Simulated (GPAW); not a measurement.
Runs of GPAW 26.7.0 on NiF. It takes space group F-43m (No. 216, cubic). The conventional cell has a = 4.670 Å, b = 4.670 Å, c = 4.670 Å, α = 90.00°, β = 90.00°, γ = 90.00°. Around Ni (site symmetry -43m) lie 4 F at 2.02 Å. F (site symmetry -43m) is surrounded by 4 Ni at 2.02 Å. The cell was built by a generator and needn't be a form met in nature.

```csv
cell,target pressure,gap on the mesh (eV),pressure (GPa),moment (μB)
relaxed to 5 GPa,5 GPa,none,4.9,1.16
relaxed to 20 GPa,20 GPa,none,20.0,1.14
relaxed,-,none,0.2,1.16
relaxed to 10 GPa,10 GPa,none,9.8,(a)
relaxed to 2 GPa,2 GPa,none,2.0,1.16
```

Alike in all rows: task relaxation of cell and atoms; level LDA; potentials or basis the program's PAW data sets (release 1.2.1) made for this functional, pw; spin collinear, ferromagnetic start; k mesh 7 × 7 × 7; cutoff (eV) 800; smearing fermi-dirac 0.05 eV.

**Question.** Fill in the values left out.

**Answer.** (a) 1.15.

Caveats: each step starts from the last one's moments, so a moment once lost doesn't come back; the stock nickel data set gives pressures a few GPa off other programs; the real-space grid changes only in steps as the cell moves; a cell with one magnetic atom can't hold antiferromagnetic order, which such compounds often take; semilocal functionals often make such compounds metallic where correlation or magnetic order opens a gap, which also shifts bond lengths.

A gap of «none» marks a metal or a gap under the smearing width.

Cost: 5 timed runs behind this (LDA cell relaxation; inputs of 2 atoms) took 89 s to 2.3 min of wall time each (median 1.9 min), on one thread of Arm Neoverse V1. The hosts were shared with other jobs.
